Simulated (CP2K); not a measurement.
# GFN2-xTB run of GeSiH3SF (SMILES F[SiH]1[S][GeH2]1)

What is the vertical electron affinity of GeSiH3SF at GFN2-xTB? 

The results are computed with CP2K 2026.2.

1 further run of the same task is left out (set aside as unsound or not needed).

### 1 Starting point

GeSiH3SF has 7 atoms, charge 0, and is taken as a singlet. SMILES: `F[SiH]1[S][GeH2]1`. Geometry: a GFN2-xTB relaxation, a rough one for these elements and not checked as a minimum.

Bond lengths: F1–Si2 1.604 Å, Si2–S3 2.052 Å, Si2–Ge4 2.361 Å, Si2–H5 1.441 Å, Ge4–H6 1.533 Å, Ge4–H7 1.534 Å. Angles: F1–Si2–S3 120.2°, F1–Si2–Ge4 110.9°, S3–Si2–Ge4 68.2°, F1–Si2–H5 103.9°, S3–Si2–H5 129.7°, Ge4–Si2–H5 118.8°, Si2–Ge4–H6 122.9°, Si2–Ge4–H7 119.3°, H6–Ge4–H7 99.9°. A long bond or contact: S3–Ge4 2.487 Å.

### 2 A single-point energy at GFN2-xTB

Input file molecule.xyz:

```xyz
7

F     -0.423530    -1.623560     1.655370
Si     0.210360    -1.143470     0.262240
S     -1.009530    -0.532410    -1.270080
Ge     0.150840     1.208960     0.074680
H      1.486850    -1.811090     0.213040
H     -1.135350     2.025130     0.248230
H      0.720360     1.876440    -1.183480
```

Input file qs.inp:

```
&FORCE_EVAL
    METHOD QUICKSTEP
    &DFT
        CHARGE 0
        MULTIPLICITY 1
        # Quickstep
        &QS
            METHOD XTB
            EPS_DEFAULT 1.0E-10
            &XTB
                GFN_TYPE TBLITE
                &TBLITE
                    METHOD GFN2
                &END
                CHECK_ATOMIC_CHARGES F
            &END
        &END
        &POISSON
            PERIODIC NONE
            POISSON_SOLVER ANALYTIC
        &END
        # self-consistent field
        &SCF
            SCF_GUESS ATOMIC
            EPS_SCF 1.0E-06
            MAX_SCF 150
            ADDED_MOS 4
            &DIAGONALIZATION
                ALGORITHM STANDARD
            &END
            &MIXING
                METHOD DIRECT_P_MIXING
                ALPHA 0.4
            &END
            &SMEAR ON
                METHOD FERMI_DIRAC
                ELECTRONIC_TEMPERATURE [K] 300
            &END
        &END
        &PRINT
            &MOMENTS
                PERIODIC F
                REFERENCE COM
                MAX_MOMENT 1
            &END
            &MO ON
                ENERGIES T
                OCCUPATION_NUMBERS T
                NDIGITS 6
                &EACH
                    QS_SCF 0
                &END
                ADD_LAST NUMERIC
            &END
            &HIRSHFELD OFF
            &END
        &END
    &END
    &SUBSYS
        # box in angstrom
        &CELL
            ABC [angstrom] 18.6 19.8 18.9
            PERIODIC NONE
        &END
        &TOPOLOGY
            COORD_FILE_NAME molecule.xyz
            COORD_FILE_FORMAT XYZ
            &CENTER_COORDINATES
            &END
        &END
    &END
&END

&GLOBAL
    PROJECT_NAME qs
    RUN_TYPE ENERGY
    PRINT_LEVEL MEDIUM
&END
```

Launch:

```bash
$ OMP_NUM_THREADS=1 cp2k.psmp -i qs.inp > qs.out 2>&1
```

What it wrote:

```text
CP2K| version string:                                       CP2K version 2026.2
[...]
 GLOBAL| Method name                                                        CP2K
[...]
 GLOBAL| Run type                                                         ENERGY
[...]
                             - Atoms:                                          7
[...]
                             - Spherical basis functions:                     34
[...]
 Number of electrons:                                                         24
[...]
  *** SCF run converged in    26 steps ***
[...]
  Fermi energy:                                                -0.30514042553036
[...]
 TB_DIPOLE| Moment [Debye]          2.46668708       0.31184228       0.86956083
 TB_DIPOLE| Derivative [a.u.]       0.00000000       0.00000000       0.00000000
[...]
 ENERGY| Total FORCE_EVAL ( QS ) energy [hartree]            -13.243871107073032
[...]
```

It took 1.4 s on 1 thread of AMD EPYC 7R43 (Zen 3), shared host; peak memory 0.18 GiB.

### 3 The doublet anion, same level

molecule.xyz is that of step 2.

Input file job.inp:

```
&GLOBAL
  PROJECT job
  RUN_TYPE ENERGY
  PRINT_LEVEL MEDIUM
&END GLOBAL

&FORCE_EVAL
  METHOD QS
  &DFT
    CHARGE -1
    MULTIPLICITY 2
    LSD T
    &QS
      METHOD XTB
      EPS_DEFAULT 1.0E-10
      &XTB
        GFN_TYPE TBLITE
        &TBLITE
          METHOD GFN2
        &END TBLITE
        CHECK_ATOMIC_CHARGES F
      &END XTB
    &END QS
    &POISSON
      PERIODIC NONE
      POISSON_SOLVER ANALYTIC
    &END POISSON
    &SCF
      SCF_GUESS ATOMIC
      EPS_SCF 1.0E-06
      MAX_SCF 150
      ADDED_MOS 2
      &DIAGONALIZATION
        ALGORITHM STANDARD
      &END DIAGONALIZATION
      &MIXING
        METHOD DIRECT_P_MIXING
        ALPHA 0.4
      &END MIXING
    &END SCF
    &PRINT
      &MOMENTS
        PERIODIC F
        REFERENCE COM
        MAX_MOMENT 1
      &END MOMENTS
      &MO ON
        ENERGIES T
        OCCUPATION_NUMBERS T
        NDIGITS 6
        &EACH
          QS_SCF 0
        &END EACH
        ADD_LAST NUMERIC
      &END MO
      &HIRSHFELD OFF
      &END HIRSHFELD
    &END PRINT
  &END DFT
  &SUBSYS
    &CELL
      ABC 18.6 19.8 18.9
      PERIODIC NONE
    &END CELL
    &TOPOLOGY
      COORD_FILE_NAME molecule.xyz
      COORD_FILE_FORMAT XYZ
      &CENTER_COORDINATES
      &END CENTER_COORDINATES
    &END TOPOLOGY
  &END SUBSYS
&END FORCE_EVAL
```

Launch:

```bash
$ OMP_NUM_THREADS=1 cp2k.psmp job.inp > job.out
```

What it wrote:

```text
CP2K| version string:                                       CP2K version 2026.2
[...]
 GLOBAL| Method name                                                        CP2K
[...]
 GLOBAL| Run type                                                         ENERGY
[...]
                             - Atoms:                                          7
[...]
                             - Spherical basis functions:                     34
[...]
 Number of electrons:                                                         13
[...]
  *** SCF run converged in    28 steps ***
[...]
  Fermi energy:                                                -0.06190239254221
[...]
 TB_DIPOLE| Moment [Debye]          2.83888827       0.83861569       2.49735070
 TB_DIPOLE| Derivative [a.u.]       0.00000000       0.00000000       0.00000000
[...]
 ENERGY| Total FORCE_EVAL ( QS ) energy [hartree]            -13.413365748813236
[...]
```

Wall time 1.4 s (1 thread of AMD EPYC 7R43 (Zen 3), shared host); peak memory 0.18 GiB.

### 4 Summary of results

Level: GFN2-xTB.

```
                                                   quantity         value
                             singlet GeSiH3SF: total energy  -13.24387 Eh
singlet GeSiH3SF: dipole moment (from atomic charges alone)        2.63 D
                              singlet GeSiH3SF: HOMO energy     -10.50 eV
                              singlet GeSiH3SF: LUMO energy      -7.41 eV
                            singlet GeSiH3SF: HOMO–LUMO gap       3.10 eV
                                doublet anion: total energy  -13.41337 Eh
          doublet anion: HOMO energy (highest over α and β)      -1.83 eV
           doublet anion: LUMO energy (lowest over α and β)      -1.54 eV
          vertical electron affinity (to the doublet anion)      4.612 eV
```

**Reading.** At fixed nuclei the extra electron is bound by 4.61 eV (445 kJ/mol). A minimal valence basis can't be trusted even for the sign of an electron affinity. xTB total energies overstate such differences by several eV unless an empirical shift is taken off; none is applied here. The dipole (singlet GeSiH3SF) comes from point charges on the atoms alone, without atomic dipoles, so it is partial.
